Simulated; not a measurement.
# HfV2: the cost of one run

Program: an electronic-structure code. Level of theory: DFT PBE, scalar-relativistic, plane waves, PAW. These are calculated values, not measurements.

**1. The system as given**

The structure is orthorhombic, space group Imma (No. 74). Conventional cell: a = 5.124 Å, b = 5.260 Å, c = 7.276 Å, α = 90.00°, β = 90.00°, γ = 90.00°. Hf (site symmetry mm2) is surrounded by 12 V at 3.01 to 3.06 Å and 4 Hf at 3.15 to 3.19 Å. Around V (site symmetry 2/m) lie 6 V at 2.58 to 2.63 Å. V (site symmetry 2/m) has 6 V at 2.56 to 2.58 Å as nearest neighbours.

As a file:

```cif
data_structure
_symmetry_space_group_name_H-M 'Imma'
_symmetry_Int_Tables_number 74
_cell_length_a 5.1236
_cell_length_b 5.2604
_cell_length_c 7.2759
_cell_angle_alpha 90.000
_cell_angle_beta 90.000
_cell_angle_gamma 90.000
_cell_volume 196.10
loop_
_atom_site_label
_atom_site_type_symbol
_atom_site_symmetry_multiplicity
_atom_site_Wyckoff_symbol
_atom_site_fract_x
_atom_site_fract_y
_atom_site_fract_z
_atom_site_occupancy
Hf1 Hf 4 e 0.00000 0.25000 0.62452 1
V1 V 4 a 0.00000 0.00000 0.00000 1
V2 V 4 c 0.25000 0.25000 0.25000 1
```

The structure comes from the Materials Project (structure only).

**2. The base run**

Contents of input.yaml:

```yaml
crystal:
  lattice:
    - [-2.56182, 2.6302, 3.637927]
    - [2.56182, -2.6302, 3.637927]
    - [2.56182, 2.6302, -3.637927]
  atoms:
    - { symbol: Hf, position: [0.874524, 0.624524, 0.25] }
    - { symbol: Hf, position: [0.125476, 0.375476, 0.75] }
    - { symbol: V, position: [0.0, 0.0, 0.0] }
    - { symbol: V, position: [0.5, 0.0, 0.5] }
    - { symbol: V, position: [0.5, 0.5, 0.5] }
    - { symbol: V, position: [0.5, 0.0, 0.0] }
basis:
  ecutwfc: 500
  fft_grid_basis: typed
kpoints:
  mp_grid: { grid: [10, 10, 10] }
hamiltonian:
  xc: pbe
  pseudopotentials: { kind: paw }
scf:
  occupations: { method: gaussian, width: 0.05 }
output:
  forces: true
  stress: true
  eigenvalues: true
  bader: true
  write_density: true
  volumetric_format: npy
  elf: true
```

Run with:

```console
dft run input.yaml --threads 2 --pin off --max-ram 4096MiB --backend cpu --events-out ev --progress --plain --runs-dir out
```

**Question.** How long does this run take on 2 threads of Arm Neoverse N1, shared host, and how much memory does it need?

About 2 min, with a peak of 1.1 GiB.
